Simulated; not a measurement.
# RaGaGeH (BaGaGeH-type): from the first guess to the electronic structure, part 2 of 4

Task: find the zero-pressure cell of RaGaGeH (BaGaGeH-type) and describe its electrons. The start comes from a prototype table, not from a measured structure.

DFT PBEsol, scalar-relativistic, plane waves, PAW. Earlier steps stand in the parts before.

## (4) Volume 25.518 Å³/atom, shape and atoms relaxed (PBEsol, 6×6×4 mesh)

File input.yaml:

```yaml
crystal:
  lattice:
    - [4.533686525, 0.0, 0.0]
    - [-2.2668432625, 3.9262877034, 0.0]
    - [0.0, 0.0, 5.7341045022]
  atoms:
    - { symbol: Ra, position: [0.3333333333, 0.6666666667, 0.0049122665] }
    - { symbol: Ga, position: [0.0, 0.0, 0.5568437323] }
    - { symbol: Ge, position: [0.6666666667, 0.3333333333, 0.4546236946] }
    - { symbol: H, position: [0.0, 0.0, 0.8635203066] }
basis:
  ecutwfc: 600
  ecutrho_ratio: 5
kpoints:
  mp_grid: { grid: [6, 6, 4] }
hamiltonian:
  xc: pbesol
scf:
  occupations: { method: gaussian, width: 0.05 }
output:
  forces: true
  stress: true
  eigenvalues: true
relax:
  f_tol: 0.04
  max_steps: 40
  cell: { stress_tol: 0.4, fix: [volume] }
```

Standard output:

```text
Warning: RAYON_NUM_THREADS=4 ignored (pool sized by the plan → 4); use --threads N
Engine: dft, aarch64-unknown-linux-gnu
Pseudopotentials: kind: paw
Pseudopotential: Ra, paw, valence charge 20, recommended cutoff 540 eV (normal), Ra.paw
Pseudopotential: Ga, paw, valence charge 13, recommended cutoff 420 eV (normal), Ga.paw
Pseudopotential: Ge, paw, valence charge 14, recommended cutoff 420 eV (normal), Ge.paw
Pseudopotential: H, paw, valence charge 1, recommended cutoff 420 eV (normal), H.paw
Functional definition: PBEsol
  exchange = pbesol_x
  correlation = pbesol_c
Crystal: 4 atoms, lattice volume = 102.070 Å³
Basis set: ecut = 600 eV, 3449 PW (Γ), exchange–correlation on 90×90×108 points (8 copies of the dense FFT grid, shifted against one another)
Bands: 29, of which v1, the nominal top of the filled ones, is band 24 counted from 1 (23 counted from 0)
Symmetry: 6 space group operations
Space group: P3m1 (ITA 156), of the structure as read, at distance tolerance 4.7e-5 Å
k-points: 24 of 144 (time reversal used)
Non-local potential: Ra, projectors of the file, l = 0: 3, l = 1: 3, l = 2: 3, l = 3: 3
Non-local potential: Ga, projectors of the file, l = 0: 2, l = 1: 2, l = 2: 3, l = 3: 1
Non-local potential: Ge, projectors of the file, l = 0: 2, l = 1: 2, l = 2: 3, l = 3: 1
Non-local potential: H, projectors of the file, l = 0: 2, l = 1: 1
PAW form: soft (Blöchl's): semilocal exchange-correlation on the pseudo side does not see the compensation charge
PAW frozen core: Ra, regenerated for the run's functional, and the local potential with it (the file was generated under x = pbe(κ = 0.804, μ = 0.2195149727645171), c = pbe(β = 0.06672455060314922))
PAW frozen core: Ga, regenerated for the run's functional, and the local potential with it (the file was generated under x = pbe(κ = 0.804, μ = 0.2195149727645171), c = pbe(β = 0.06672455060314922))
PAW frozen core: Ge, regenerated for the run's functional, and the local potential with it (the file was generated under x = pbe(κ = 0.804, μ = 0.2195149727645171), c = pbe(β = 0.06672455060314922))
PAW one-centre angular grid: Ra, 590 points (default); XC on 64 Gauss nodes
PAW one-centre angular grid: Ga, 590 points (default); XC on 64 Gauss nodes
PAW one-centre angular grid: Ge, 590 points (default); XC on 64 Gauss nodes
PAW one-centre angular grid: H, 110 points (default); XC on 64 Gauss nodes
Initial density: superposition of atomic densities (chi_scale 0.1, normalization cell, long waves kept (reshape's long-wave potential 0.01 eV rms))
Initial wavefunctions: pseudopotential atomic-orbital guess
Functional: x = pbesol(κ = 0.804, μ = 0.12345679012345678), c = pbesol(β = 0.046)
SCF iter   1: F=—  HF=-23201.433890 eV  |F-HF|=—  |Δ(HF+E_count)|=         —  Δρ=5.42e-2  dr2=6.37e0  ethr=3.10e-3  ⟨swp⟩=9.5  Hψ=3673  notcnv=0
preconditioner: auto → Resta (q_TF=auto, 2.406 Å⁻¹)  ε∞=3.4  [insulator: Δε(μ)=0.082 eV  Ē_g=14.211 eV  σ=0.050 eV  W_gap=0.69  n_scr=22 (ndim 8)  ℏωp=22.1 eV  f_vac=0.000  D(μ)=0.85/eV (n_scr^D=2)  ε∞_Penn≈3.4]
SCF iter   2: F=—  HF=-23199.542378 eV  |F-HF|=—  |Δ(HF+E_count)|=    1.89e0  Δρ=1.95e-2  dr2=6.56e-1  ethr=3.10e-3  ⟨swp⟩=3.8  Hψ=1548  notcnv=0  defer=19
SCF iter   3: F=—  HF=-23199.304284 eV  |F-HF|=—  |Δ(HF+E_count)|=   2.38e-1  Δρ=9.79e-3  dr2=1.20e-1  ethr=1.37e-3  ⟨swp⟩=3.7  Hψ=1347  notcnv=0  defer=19
SCF iter   4: F=—  HF=-23199.276791 eV  |F-HF|=—  |Δ(HF+E_count)|=   2.75e-2  Δρ=4.12e-3  dr2=1.59e-2  ethr=2.51e-4  ⟨swp⟩=3.4  Hψ=1392  notcnv=0  defer=21
SCF iter   5: F=—  HF=-23199.280558 eV  |F-HF|=—  |Δ(HF+E_count)|=   3.77e-3  Δρ=1.24e-3  dr2=2.01e-3  ethr=3.31e-5  ⟨swp⟩=2.0  Hψ=1198  notcnv=0  defer=21
SCF iter   6: F=—  HF=-23199.279734 eV  |F-HF|=—  |Δ(HF+E_count)|=   8.24e-4  Δρ=4.68e-4  dr2=2.65e-4  ethr=4.18e-6  ⟨swp⟩=2.0  Hψ=1111  notcnv=0  defer=21
SCF iter   7: F=—  HF=-23199.279762 eV  |F-HF|=—  |Δ(HF+E_count)|=   2.82e-5  Δρ=1.31e-4  dr2=1.64e-5  ethr=5.51e-7  ⟨swp⟩=2.0  Hψ=1108  notcnv=0  defer=21
SCF iter   8: F=—  HF=-23199.279840 eV  |F-HF|=—  |Δ(HF+E_count)|=   7.79e-5  Δρ=3.75e-5  dr2=1.82e-6  ethr=3.41e-8  ⟨swp⟩=2.3  Hψ=1164  notcnv=0  defer=21
SCF iter   9: F=-23199.279841 eV  HF=-23199.279841 eV  |F-HF|=1.38e-8  |Δ(HF+E_count)|=   7.48e-7  Δρ=9.05e-6  dr2=8.15e-8  ethr=2.08e-10  ⟨swp⟩=11.1  Hψ=4767  notcnv=0
SCF 1 converged in 9 iterations: F = -23199.279841 eV  dr2 = 8.15e-8
relax step   1: F+E_penalty+E_count = -23199.27984111 eV  Δ(F+E_penalty+E_count) = +0.000e0 eV  max|allowed force component| = 6.483e-2 eV/Å  Δτ_max = 0.0000 Å  P = -4.926 GPa  Ω = 102.070 Å³  fix = [volume]  reactions: volume -4.926 GPa  (9 SCF iters, dr2 threshold 1.00e-7 eV, accepted)
[... 11 lines left out ...]
relax step   2: F+E_penalty+E_count = -23199.27983039 eV  Δ(F+E_penalty+E_count) = +1.072e-5 eV  max|allowed force component| = 6.347e-2 eV/Å  Δτ_max = 0.0325 Å  P = -5.030 GPa  Ω = 102.070 Å³  energy of the carried Pulay correction = +8.135e-19 eV  fix = [volume]  (6 SCF iters, dr2 threshold 2.63e-7 eV, rejected (line search))
[... 11 lines left out ...]
relax step   3: F+E_penalty+E_count = -23199.28065455 eV  Δ(F+E_penalty+E_count) = -8.134e-4 eV  max|allowed force component| = 1.443e-2 eV/Å  Δτ_max = 0.0088 Å  P = -4.988 GPa  Ω = 102.070 Å³  energy of the carried Pulay correction = -2.034e-19 eV  fix = [volume]  reactions: volume -4.988 GPa  (8 SCF iters, accepted)
[... 8 lines left out ...]
relax step   4: F+E_penalty+E_count = -23199.28065408 eV  Δ(F+E_penalty+E_count) = +4.736e-7 eV  max|allowed force component| = 1.443e-2 eV/Å  Δτ_max = 0.0000 Å  P = -4.988 GPa  Ω = 102.070 Å³  fix = [volume]  reactions: volume -4.988 GPa  stress off target by 2.15e-2 GPa on what of the cell is left free  SCF on the basis re-selected at this cell (its energy is not comparable with the rows above)  (3 SCF iters)
basis re-selected at this cell: Δ(F+E_penalty+E_count) = +4.736e-7 eV, ΔP = -0.000 GPa vs the last step (what re-selecting the basis moved, of the pressure what is left beyond the Pulay correction that the steps carried, after the strain that the cell walked since its last selection, with what the two solves' SCF thresholds leave and, on support functions, any second-order correction that the steps lacked; it is no measure of the basis error at this ecutwfc). This SCF's stress stands 2.15e-2 GPa from its target on what of the cell is left free (relax.cell.stress_tol is 4.00e-1 GPa) and its largest allowed force component is 1.44e-2 eV/Å (relax.f_tol is 4.00e-2 eV/Å): within both
SCF converged after 3 iterations
Free energy (F): -23199.280654 eV
Harris-Foulkes:  -23199.280654 eV  (|F-HF|=4.00e-9)
Internal energy: -23199.280255 eV  (E = F + TS)
E sigma→0 (E₀):  -23199.280454 eV
Entropy (-TS):   -0.000399 eV (-0.100 meV/atom)
Fermi energy:    8.150731 eV
--- Per-component energies (eV) ---
  E_band       = -795.058888
  E_kinetic    = 561.601057
  E_local      = -7601.848072  (includes V_loc(G=0)·N_el)
  E_nonlocal   = 1333.369224
  E_hartree    = 3192.230834
  E_xc         = -744.546940
  E_vxc        = -327.735097  (∫ρ·V_xc dr)
  E_paw        = -15187.447669  (= ΣΔE_a)
  E_vpaw       = -1144.907776  (= ΣTr[D̂ρ^β])
  E_aug_tail   = 0.000255  (compensation charges beyond the density's cutoff)
  E_ewald      = -4754.638072
  E_core_change = 1.999129  (= ΣΔE_core)
  E_smearing   = -0.000399  (= −TS)
  E_closure    = -0.000000  (closes the sum)
  Σ components = -23199.280654   (vs F -23199.280654, Δ=0.00e0)
--- Forces (eV/Å), atoms counted from 1 ---
  atom   1  Ra     0.00000000    -0.00000000     0.00055394
  atom   2  Ga     0.00000000     0.00000000    -0.00655696
  atom   3  Ge     0.00000000    -0.00000000    -0.00842929
  atom   4  H     -0.00000000    -0.00000000     0.01442588
  max |Σ_I F_I| component: 6.43e-6 eV/Å
--- Stress (GPa, compression-positive) ---
       -4.976975      -0.000000      -0.000000
       -0.000000      -4.976975       0.000000
       -0.000000       0.000000      -5.009199
  P = ⅓ Tr σ = -4.9877 GPa (-49.877 kbar)
--- Band table (eV; the first three rows and the last of 24) ---
  k-point 0: bands = ["-55.6152", "-55.6114", "-55.6114", "-55.6053", "-55.6053", "-21.6593", "-15.5704", "-15.5704", "-15.5211", "-15.5211", "-15.5077", "-6.4334", "-6.3683", "-6.3683", "-6.3476", "-6.3476", "-3.5370", "-3.1663", "-3.1663", "-1.1148", "3.5497", "6.8056", "7.8788", "7.8788", "8.2672", "11.3547", "11.3547", "11.4101", "12.0280"]
[... 3 lines left out ...]
--- Relaxed structure (3 steps of the walk, 2 accepted, 1 SCFs on fresh bases) ---
  F+E_penalty+E_count = -23199.28065408 eV   max|allowed force component| = 1.443e-2 eV/Å   (the final SCF, on the basis selected at the relaxed cell)
  cell:  # Å, volume = 102.0703 Å³
    - [4.5426784498272825, 0.0, -1.1504621280223075e-18]
    - [-2.2713392249136413, 3.9340749387745406, 5.752310640111538e-19]
    - [-1.4550785616880014e-18, 0.0, 5.711426424956857]
  atoms:
    - { symbol: Ra, position: [0.3333333333333333, 0.6666666666666667, 0.006444477064168737] }
    - { symbol: Ga, position: [-2.4160288336298006e-19, 1.635072864297386e-35, 0.5553536563696085] }
    - { symbol: Ge, position: [0.6666666666666667, 0.3333333333333333, 0.4540908098191356] }
    - { symbol: H, position: [7.957087832157781e-20, 8.175364321486924e-35, 0.8640110567470873] }
```

It took 26 s on 4 threads of an Arm CPU, shared host; peak memory 0.7 GiB.

The steps of the relaxation:

| step | energy from step 1 (meV/atom) | largest force component (eV/Å) | pressure (GPa) | volume (Å³/atom) |
| --- | --- | --- | --- | --- |
| 1 | 0.0 | 0.065 | -4.93 | 25.518 |
| 2 | 0.0 | 0.063 | -5.03 | 25.518 |
| 3 | -0.2 | 0.014 | -4.99 | 25.518 |
| 4 | -0.2 | 0.014 | -4.99 | 25.518 |

Step 1 is the start. Step 2 was tried and not accepted. Step 4 repeats the geometry before it on a plane-wave basis chosen anew for the final cell, which leaves the energy as it was.

Read off: volume 25.518 Å³/atom, pressure -4.99 GPa, metallic.

## (5) Volume 24.242 Å³/atom, shape and atoms relaxed (PBEsol, 6×6×4 mesh)

File input.yaml:

```yaml
crystal:
  lattice:
    - [4.4656690227, 0.0, 0.0]
    - [-2.2328345114, 3.8673828186, 0.0]
    - [0.0, 0.0, 5.6146038825]
  atoms:
    - { symbol: Ra, position: [0.3333333333, 0.6666666667, 0.0064444771] }
    - { symbol: Ga, position: [0.0, 0.0, 0.5553536564] }
    - { symbol: Ge, position: [0.6666666667, 0.3333333333, 0.4540908098] }
    - { symbol: H, position: [0.0, 0.0, 0.8640110567] }
basis:
  ecutwfc: 600
  ecutrho_ratio: 5
kpoints:
  mp_grid: { grid: [6, 6, 4] }
hamiltonian:
  xc: pbesol
scf:
  occupations: { method: gaussian, width: 0.05 }
output:
  forces: true
  stress: true
  eigenvalues: true
relax:
  f_tol: 0.04
  max_steps: 40
  cell: { stress_tol: 0.4, fix: [volume] }
```

Standard output:

```text
Warning: RAYON_NUM_THREADS=4 ignored (pool sized by the plan → 4); use --threads N
[... 9 set-up lines as earlier in the session ...]
Crystal: 4 atoms, lattice volume = 96.967 Å³
Basis set: ecut = 600 eV, 3221 PW (Γ), exchange–correlation on 80×80×108 points (8 copies of the dense FFT grid, shifted against one another)
Bands: 29, of which v1, the nominal top of the filled ones, is band 24 counted from 1 (23 counted from 0)
[... 1 set-up line as earlier in the session ...]
Space group: P3m1 (ITA 156), of the structure as read, at distance tolerance 4.6e-5 Å
k-points: 24 of 144 (time reversal used)
[... 15 set-up lines as earlier in the session ...]
SCF iter   1: F=—  HF=-23201.579658 eV  |F-HF|=—  |Δ(HF+E_count)|=         —  Δρ=5.63e-2  dr2=6.30e0  ethr=3.10e-3  ⟨swp⟩=9.5  Hψ=3672  notcnv=0
preconditioner: auto → Resta (q_TF=auto, 2.427 Å⁻¹)  ε∞=3.5  [insulator: Δε(μ)=0.091 eV  Ē_g=14.324 eV  σ=0.050 eV  W_gap=0.64  n_scr=22 (ndim 8)  ℏωp=22.6 eV  f_vac=0.000  D(μ)=0.51/eV (n_scr^D=0)  ε∞_Penn≈3.5]
SCF iter   2: F=—  HF=-23199.698143 eV  |F-HF|=—  |Δ(HF+E_count)|=    1.88e0  Δρ=2.06e-2  dr2=6.95e-1  ethr=3.10e-3  ⟨swp⟩=3.9  Hψ=1546  notcnv=0  defer=20
SCF iter   3: F=—  HF=-23199.446802 eV  |F-HF|=—  |Δ(HF+E_count)|=   2.51e-1  Δρ=1.02e-2  dr2=1.26e-1  ethr=1.45e-3  ⟨swp⟩=3.6  Hψ=1344  notcnv=0  defer=20
SCF iter   4: F=—  HF=-23199.415738 eV  |F-HF|=—  |Δ(HF+E_count)|=   3.11e-2  Δρ=4.18e-3  dr2=1.51e-2  ethr=2.62e-4  ⟨swp⟩=3.4  Hψ=1390  notcnv=0  defer=22
SCF iter   5: F=—  HF=-23199.419550 eV  |F-HF|=—  |Δ(HF+E_count)|=   3.81e-3  Δρ=1.32e-3  dr2=2.01e-3  ethr=3.14e-5  ⟨swp⟩=2.0  Hψ=1203  notcnv=0  defer=22
SCF iter   6: F=—  HF=-23199.418598 eV  |F-HF|=—  |Δ(HF+E_count)|=   9.52e-4  Δρ=4.84e-4  dr2=2.65e-4  ethr=4.19e-6  ⟨swp⟩=2.0  Hψ=1110  notcnv=0  defer=22
SCF iter   7: F=—  HF=-23199.418617 eV  |F-HF|=—  |Δ(HF+E_count)|=   1.91e-5  Δρ=1.27e-4  dr2=1.39e-5  ethr=5.53e-7  ⟨swp⟩=2.0  Hψ=1107  notcnv=0  defer=22
SCF iter   8: F=—  HF=-23199.418664 eV  |F-HF|=—  |Δ(HF+E_count)|=   4.75e-5  Δρ=3.41e-5  dr2=1.52e-6  ethr=2.90e-8  ⟨swp⟩=2.0  Hψ=1111  notcnv=0  defer=22
SCF iter   9: F=-23199.418665 eV  HF=-23199.418665 eV  |F-HF|=1.12e-8  |Δ(HF+E_count)|=   6.93e-7  Δρ=8.46e-6  dr2=6.30e-8  ethr=2.08e-10  ⟨swp⟩=11.5  Hψ=4689  notcnv=0
SCF 1 converged in 9 iterations: F = -23199.418665 eV  dr2 = 6.30e-8
relax step   1: F+E_penalty+E_count = -23199.41866508 eV  Δ(F+E_penalty+E_count) = +0.000e0 eV  max|allowed force component| = 1.173e-1 eV/Å  Δτ_max = 0.0000 Å  P = -3.600 GPa  Ω = 96.967 Å³  fix = [volume]  reactions: volume -3.600 GPa  (9 SCF iters, dr2 threshold 1.00e-7 eV, accepted)
[... 12 lines left out ...]
relax step   2: F+E_penalty+E_count = -23199.41855629 eV  Δ(F+E_penalty+E_count) = +1.088e-4 eV  max|allowed force component| = 9.539e-2 eV/Å  Δτ_max = 0.0404 Å  P = -3.755 GPa  Ω = 96.967 Å³  energy of the carried Pulay correction = +4.072e-19 eV  fix = [volume]  (6 SCF iters, dr2 threshold 4.00e-7 eV, rejected (line search))
[... 12 lines left out ...]
relax step   3: F+E_penalty+E_count = -23199.42053097 eV  Δ(F+E_penalty+E_count) = -1.866e-3 eV  max|allowed force component| = 5.123e-2 eV/Å  Δτ_max = 0.0110 Å  P = -3.689 GPa  Ω = 96.967 Å³  fix = [volume]  reactions: volume -3.689 GPa  (8 SCF iters, accepted)
[... 8 lines left out ...]
relax step   4: F+E_penalty+E_count = -23199.42091540 eV  Δ(F+E_penalty+E_count) = -3.844e-4 eV  max|allowed force component| = 1.413e-2 eV/Å  Δτ_max = 0.0116 Å  P = -3.731 GPa  Ω = 96.967 Å³  energy of the carried Pulay correction = +4.072e-19 eV  fix = [volume]  reactions: volume -3.731 GPa  (5 SCF iters, dr2 threshold 1.64e-7 eV, accepted)
[... 10 lines left out ...]
relax step   5: F+E_penalty+E_count = -23199.42091316 eV  Δ(F+E_penalty+E_count) = +2.241e-6 eV  max|allowed force component| = 1.410e-2 eV/Å  Δτ_max = 0.0000 Å  P = -3.731 GPa  Ω = 96.967 Å³  fix = [volume]  reactions: volume -3.731 GPa  stress off target by 5.79e-3 GPa on what of the cell is left free  SCF on the basis re-selected at this cell (its energy is not comparable with the rows above)  (4 SCF iters)
basis re-selected at this cell: Δ(F+E_penalty+E_count) = +2.241e-6 eV, ΔP = +0.000 GPa vs the last step (what re-selecting the basis moved, of the pressure what is left beyond the Pulay correction that the steps carried, after the strain that the cell walked since its last selection, with what the two solves' SCF thresholds leave and, on support functions, any second-order correction that the steps lacked; it is no measure of the basis error at this ecutwfc). The dense FFT grid was sized anew with the basis: this SCF ran on 45×45×50 points, the steps before it on 40×40×54, so part of this shift can come from that change (see relax.cell in the input reference). This SCF's stress stands 5.79e-3 GPa from its target on what of the cell is left free (relax.cell.stress_tol is 4.00e-1 GPa) and its largest allowed force component is 1.41e-2 eV/Å (relax.f_tol is 4.00e-2 eV/Å): within both
SCF converged after 4 iterations
Free energy (F): -23199.420913 eV
Harris-Foulkes:  -23199.420913 eV  (|F-HF|=5.46e-11)
Internal energy: -23199.420516 eV  (E = F + TS)
E sigma→0 (E₀):  -23199.420715 eV
Entropy (-TS):   -0.000397 eV (-0.099 meV/atom)
Fermi energy:    8.669203 eV
--- Per-component energies (eV) ---
  E_band       = -765.942955
  E_kinetic    = 563.394873
  E_local      = -7462.388171  (includes V_loc(G=0)·N_el)
  E_nonlocal   = 1333.757967
  E_hartree    = 3136.780725
  E_xc         = -745.503728
  E_vxc        = -329.019079  (∫ρ·V_xc dr)
  E_paw        = -15187.648218  (= ΣΔE_a)
  E_vpaw       = -1145.250289  (= ΣTr[D̂ρ^β])
  E_aug_tail   = 0.000254  (compensation charges beyond the density's cutoff)
  E_ewald      = -4839.813346
  E_core_change = 1.999129  (= ΣΔE_core)
  E_smearing   = -0.000397  (= −TS)
  E_closure    = -0.000000  (closes the sum)
  Σ components = -23199.420913   (vs F -23199.420913, Δ=0.00e0)
--- Forces (eV/Å), atoms counted from 1 ---
  atom   1  Ra    -0.00000000     0.00000000    -0.01410144
  atom   2  Ga     0.00000000    -0.00000000    -0.00750566
  atom   3  Ge     0.00000000     0.00000000     0.01350330
  atom   4  H     -0.00000000     0.00000000     0.00810475
  max |Σ_I F_I| component: 9.53e-7 eV/Å
--- Stress (GPa, compression-positive) ---
       -3.734212       0.000000       0.000000
        0.000000      -3.734212      -0.000000
        0.000000      -0.000000      -3.725519
  P = ⅓ Tr σ = -3.7313 GPa (-37.313 kbar)
--- Band table (eV; the first three rows and the last of 24) ---
  k-point 0: bands = ["-54.8720", "-54.8678", "-54.8678", "-54.8607", "-54.8607", "-20.9383", "-14.9926", "-14.9926", "-14.9398", "-14.9398", "-14.9260", "-5.9015", "-5.8339", "-5.8339", "-5.8107", "-5.8107", "-2.8815", "-2.4420", "-2.4420", "-0.7470", "4.1492", "7.4029", "8.3694", "8.3694", "8.9322", "11.9784", "11.9784", "12.2202", "12.7545"]
[... 3 lines left out ...]
--- Relaxed structure (4 steps of the walk, 3 accepted, 1 SCFs on fresh bases) ---
  F+E_penalty+E_count = -23199.42091316 eV   max|allowed force component| = 1.410e-2 eV/Å   (the final SCF, on the basis selected at the relaxed cell)
  cell:  # Å, volume = 96.9667 Å³
    - [4.483291194912746, 2.8981565771095045e-11, -1.9604337433477483e-18]
    - [-2.2416455974814715, 3.8826440673430382, 2.4942658312323834e-19]
    - [-2.464817444090274e-18, -1.0609495320048018e-18, 5.570552733163459]
  atoms:
    - { symbol: Ra, position: [0.33333333333333326, 0.6666666666666666, 0.008055937653752203] }
    - { symbol: Ga, position: [-3.0350572499645806e-19, -1.0116857499579936e-19, 0.553179333359854] }
    - { symbol: Ge, position: [0.6666666666666667, 0.3333333333333333, 0.45199646284850703] }
    - { symbol: H, position: [3.709100543123927e-19, 1.2363668476710696e-19, 0.8666682661378867] }
```

It took 30 s on 4 threads of an Arm CPU, shared host; peak memory 0.68 GiB.

Step by step:

| step | energy from step 1 (meV/atom) | largest force component (eV/Å) | pressure (GPa) | volume (Å³/atom) |
| --- | --- | --- | --- | --- |
| 1 | 0.0 | 0.117 | -3.60 | 24.242 |
| 2 | 0.0 | 0.095 | -3.75 | 24.242 |
| 3 | -0.5 | 0.051 | -3.69 | 24.242 |
| 4 | -0.6 | 0.014 | -3.73 | 24.242 |
| 5 | -0.6 | 0.014 | -3.73 | 24.242 |

Step 1 is the start. Step 2 was tried and not accepted. Step 5 repeats the geometry before it on a plane-wave basis chosen anew for the final cell, which leaves the energy as it was. The run keeps the 6 symmetry operations that it found, so it can't reach a distortion that breaks them.

Read off: volume 24.242 Å³/atom, pressure -3.73 GPa, no gap.

(Continued in part 3 of 4.)
